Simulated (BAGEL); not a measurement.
**C2H6BP (SMILES [BH3-][PH+]1C=C1) at 3 levels**

We compute a comparison of 3 runs (B3LYP/6-31G*, PBE0/6-31G*, RI-MP2/6-31G*) of C2H6BP. 

The calculation is run with BAGEL 1.2.2.

1 further run of the same task is left out (set aside as unsound or not needed). Runs told in other sessions of the task aren't counted.

## 1. Starting point

C2H6BP has 10 atoms, charge 0, and is taken as a singlet. As SMILES, `[BH3-][PH+]1C=C1`. The coordinates come from a GFN2-xTB relaxation.

Bond lengths: B1–P2 1.948 Å, P2–C3 1.818 Å, P2–C4 1.818 Å, C3–C4 1.317 Å, B1–H5 1.188 Å, B1–H6 1.188 Å, B1–H7 1.190 Å, P2–H8 1.412 Å, C3–H9 1.069 Å, C4–H10 1.069 Å. Some angles: B1–P2–C3 125.5°, B1–P2–C4 125.4°, C3–P2–C4 42.5°, P2–C3–C4 68.8°, P2–C4–C3 68.8°, B1–P2–H8 128.6°, C3–P2–H8 102.1°, C4–P2–H8 102.1°, P2–B1–H5 105.4°, P2–B1–H6 105.4°.

## 2. The energy at B3LYP/6-31G(d) (density fitting with qzvpp-jkfit, spherical functions) (run 1)

The input, calc.json:

```json
{ "bagel" : [

{
  "title" : "molecule",
  "basis" : "6-31gs.json",
  "df_basis" : "qzvpp-jkfit",
  "angstrom" : true,
  "geometry" : [
    { "atom" : "B", "xyz" : [   -1.410150,    0.298620,   -0.981690 ] },
    { "atom" : "P", "xyz" : [   -0.201260,   -0.441040,    0.354770 ] },
    { "atom" : "C", "xyz" : [    1.613220,   -0.453870,    0.243300 ] },
    { "atom" : "C", "xyz" : [    1.194860,    0.440750,    1.115080 ] },
    { "atom" : "H", "xyz" : [   -1.699660,   -0.613460,   -1.685080 ] },
    { "atom" : "H", "xyz" : [   -2.331380,    0.730200,   -0.368790 ] },
    { "atom" : "H", "xyz" : [   -0.730250,    1.125930,   -1.499920 ] },
    { "atom" : "H", "xyz" : [   -0.447540,   -1.468370,    1.291520 ] },
    { "atom" : "H", "xyz" : [    2.486970,   -0.838180,   -0.237680 ] },
    { "atom" : "H", "xyz" : [    1.525210,    1.219420,    1.768500 ] }
  ]
},
{ "title" : "ks", "xc_func" : "b3lyp" },
{ "title" : "print", "file" : "orbitals.molden", "orbitals" : true }

]}
```

The basis set 6-31G* is read from a file made from the Basis Set Exchange's data (not shown).

Started as:

```sh
BAGEL_NUM_THREADS=1 BAGEL calc.json > calc.out
```

Output:

```text
* using 1 threads per process

  ===============================================================
  ===============================================================

  *** Geometry ***

  { "atom" : "B", "xyz" : [     -2.664797,      0.564310,     -1.855125 ] },
  { "atom" : "P", "xyz" : [     -0.380326,     -0.833445,      0.670418 ] },
  { "atom" : "C", "xyz" : [      3.048544,     -0.857690,      0.459770 ] },
[... 6 lines of this table left out ...]
  { "atom" : "H", "xyz" : [      2.882229,      2.304370,      3.341981 ] },

  Number of auxiliary basis functions:      461

  Since a DF basis is specified, we compute 2- and 3-index integrals:
    o Being stored without compression. Storage requirement is 0.019 GB

  Number of basis functions:       72
  Number of electrons      :       38

    * METHOD: MOLECULE                             0.19

  *** Kohn-Sham DFT ***

    * Removing 18208 points whose weight is below 1.00e-10
    * Grid points: 130852

  === Nuclear Repulsion ===
   145.1382712418

       - DIIS with orbital gradients will be used.

  === KS iteration (b3lyp / 6-31gs.json) ===
      0       -401.22251632          0.13367279           0.34
      1       -351.72476505          0.18481331           0.32
      2       -397.61112154          0.11637829           0.32
[... 19 lines of this table left out ...]
     22       -445.91832534          0.00000001           0.31
    * SCF iteration converged.

    * Permanent dipole moment:
           (   -1.408533,     0.434337,    -1.119277) a.u.

    * METHOD: KS                                   7.90

    * METHOD: PRINT                                0.01

  ===============================================================
```

Wall time 8.4 s (1 thread of Arm Neoverse V2, shared host); peak memory 0.44 GiB.

## 3. A single-point energy at PBE0/6-31G(d) (density fitting with qzvpp-jkfit, spherical functions) (run 2)

The input, input.json:

```json
{ "bagel": [

{
  "title": "molecule",
  "basis": "6-31gs.json",
  "df_basis": "qzvpp-jkfit",
  "angstrom": true,
  "geometry": [
    { "atom": "B", "xyz": [   -1.410150,    0.298620,   -0.981690 ] },
    { "atom": "P", "xyz": [   -0.201260,   -0.441040,    0.354770 ] },
    { "atom": "C", "xyz": [    1.613220,   -0.453870,    0.243300 ] },
    { "atom": "C", "xyz": [    1.194860,    0.440750,    1.115080 ] },
    { "atom": "H", "xyz": [   -1.699660,   -0.613460,   -1.685080 ] },
    { "atom": "H", "xyz": [   -2.331380,    0.730200,   -0.368790 ] },
    { "atom": "H", "xyz": [   -0.730250,    1.125930,   -1.499920 ] },
    { "atom": "H", "xyz": [   -0.447540,   -1.468370,    1.291520 ] },
    { "atom": "H", "xyz": [    2.486970,   -0.838180,   -0.237680 ] },
    { "atom": "H", "xyz": [    1.525210,    1.219420,    1.768500 ] }
  ]
},
{ "title": "ks", "xc_func": "pbe0" },
{ "title": "print", "file": "orbitals.molden", "orbitals": true }

]}
```

The basis set 6-31G* is read from a file made from the Basis Set Exchange's data (not shown).

Started as:

```sh
BAGEL_NUM_THREADS=1 BAGEL input.json > input.out
```

Output:

```text
* using 1 threads per process

  ===============================================================
  ===============================================================

  *** Geometry ***

  { "atom" : "B", "xyz" : [     -2.664797,      0.564310,     -1.855125 ] },
  { "atom" : "P", "xyz" : [     -0.380326,     -0.833445,      0.670418 ] },
  { "atom" : "C", "xyz" : [      3.048544,     -0.857690,      0.459770 ] },
[... 6 lines of this table left out ...]
  { "atom" : "H", "xyz" : [      2.882229,      2.304370,      3.341981 ] },

  Number of auxiliary basis functions:      461

  Since a DF basis is specified, we compute 2- and 3-index integrals:
    o Being stored without compression. Storage requirement is 0.019 GB

  Number of basis functions:       72
  Number of electrons      :       38

    * METHOD: MOLECULE                             0.19

  *** Kohn-Sham DFT ***

    * Removing 18208 points whose weight is below 1.00e-10
    * Grid points: 130852

  === Nuclear Repulsion ===
   145.1382712418

       - DIIS with orbital gradients will be used.

  === KS iteration (pbe0 / 6-31gs.json) ===
      0       -401.04286099          0.13311386           0.33
      1       -350.47565046          0.18493777           0.31
      2       -397.58928798          0.11688143           0.31
[... 19 lines of this table left out ...]
     22       -445.63048351          0.00000001           0.30
    * SCF iteration converged.

    * Permanent dipole moment:
           (   -1.432962,     0.440293,    -1.137102) a.u.

    * METHOD: KS                                   7.65

    * METHOD: PRINT                                0.01

  ===============================================================
```

Run time: 8.1 s. Hardware: 1 thread of Arm Neoverse V2, shared host; peak memory 0.44 GiB.

## 4. The energy at RI-MP2/6-31G(d) (density fitting with qzvpp-jkfit, spherical functions) (run 3)

The input, calc.json:

```json
{ "bagel": [

{
  "title": "molecule",
  "basis": "6-31gs.json",
  "df_basis": "qzvpp-jkfit",
  "angstrom": true,
  "geometry": [
    { "atom": "B", "xyz": [      -1.410150,       0.298620,      -0.981690 ] },
    { "atom": "P", "xyz": [      -0.201260,      -0.441040,       0.354770 ] },
    { "atom": "C", "xyz": [       1.613220,      -0.453870,       0.243300 ] },
    { "atom": "C", "xyz": [       1.194860,       0.440750,       1.115080 ] },
    { "atom": "H", "xyz": [      -1.699660,      -0.613460,      -1.685080 ] },
    { "atom": "H", "xyz": [      -2.331380,       0.730200,      -0.368790 ] },
    { "atom": "H", "xyz": [      -0.730250,       1.125930,      -1.499920 ] },
    { "atom": "H", "xyz": [      -0.447540,      -1.468370,       1.291520 ] },
    { "atom": "H", "xyz": [       2.486970,      -0.838180,      -0.237680 ] },
    { "atom": "H", "xyz": [       1.525210,       1.219420,       1.768500 ] }
  ]
},

{
  "title": "hf"
},

{
  "title": "mp2",
  "ncore": 8
}

]}
```

The basis set 6-31G* is read from a file made from the Basis Set Exchange's data (not shown).

Started as:

```sh
BAGEL_NUM_THREADS=1 BAGEL calc.json > calc.out
```

Output:

```text
* using 1 threads per process

  ===============================================================
  ===============================================================

  *** Geometry ***

  { "atom" : "B", "xyz" : [     -2.664797,      0.564310,     -1.855125 ] },
  { "atom" : "P", "xyz" : [     -0.380326,     -0.833445,      0.670418 ] },
  { "atom" : "C", "xyz" : [      3.048544,     -0.857690,      0.459770 ] },
[... 6 lines of this table left out ...]
  { "atom" : "H", "xyz" : [      2.882229,      2.304370,      3.341981 ] },

[... 23 lines left out ...]
    * SCF iteration converged.
[... 1 line left out ...]
    * Permanent dipole moment:
[... 2 lines left out ...]
    * METHOD: HF                                   0.72

  *** RHF ***

  === Nuclear Repulsion ===
   145.1382712418

      * DIIS with orbital gradients will be used.

  === RHF iteration (6-31gs.json) ===
      0       -444.50827118          0.00000000           0.05
    * SCF iteration converged.

    * Permanent dipole moment:
           (   -1.491742,     0.504980,    -1.231295) a.u.

  === DF-MP2 calculation ===

    * freezing 8 orbitals
    * 3-index integral transformation done
    * assembly done

      MP2 correlation energy:   -0.4494396059      0.03

      MP2 total energy:       -444.9577107860

    * METHOD: MP2                                  0.13

  ===============================================================
```

Run time: 1.2 s. Hardware: 1 thread of Arm Neoverse V2, shared host; peak memory 0.098 GiB.

## 5. The series

| run | level | frozen core orbitals | energy (Eh) | dipole moment (D) | HOMO energy (eV) | LUMO energy (eV) | wall time |
| --- | --- | --- | --- | --- | --- | --- | --- |
| 1 | B3LYP/6-31G* (density fitting with qzvpp-jkfit, spherical functions) | – | -445.918325 | 4.70 | -7.69 | -0.93 | 8.4 s |
| 2 | PBE0/6-31G* (density fitting with qzvpp-jkfit, spherical functions) | – | -445.630484 | 4.78 | -7.93 | -0.77 | 8.1 s |
| 3 | RI-MP2/6-31G* (density fitting with qzvpp-jkfit, spherical functions) | 8 | -444.957711 | – | – | – | 1.2 s |

## 6. Results

| quantity | value |
| --- | --- |
| run 3: total energy | -444.95771 Eh |
| run 3: correlation energy (8 core orbitals frozen) | -449.4 mEh |

**Reading.** Totals of different functionals can't be ranked against each other. All runs together took 18 s, the longest 8.4 s.
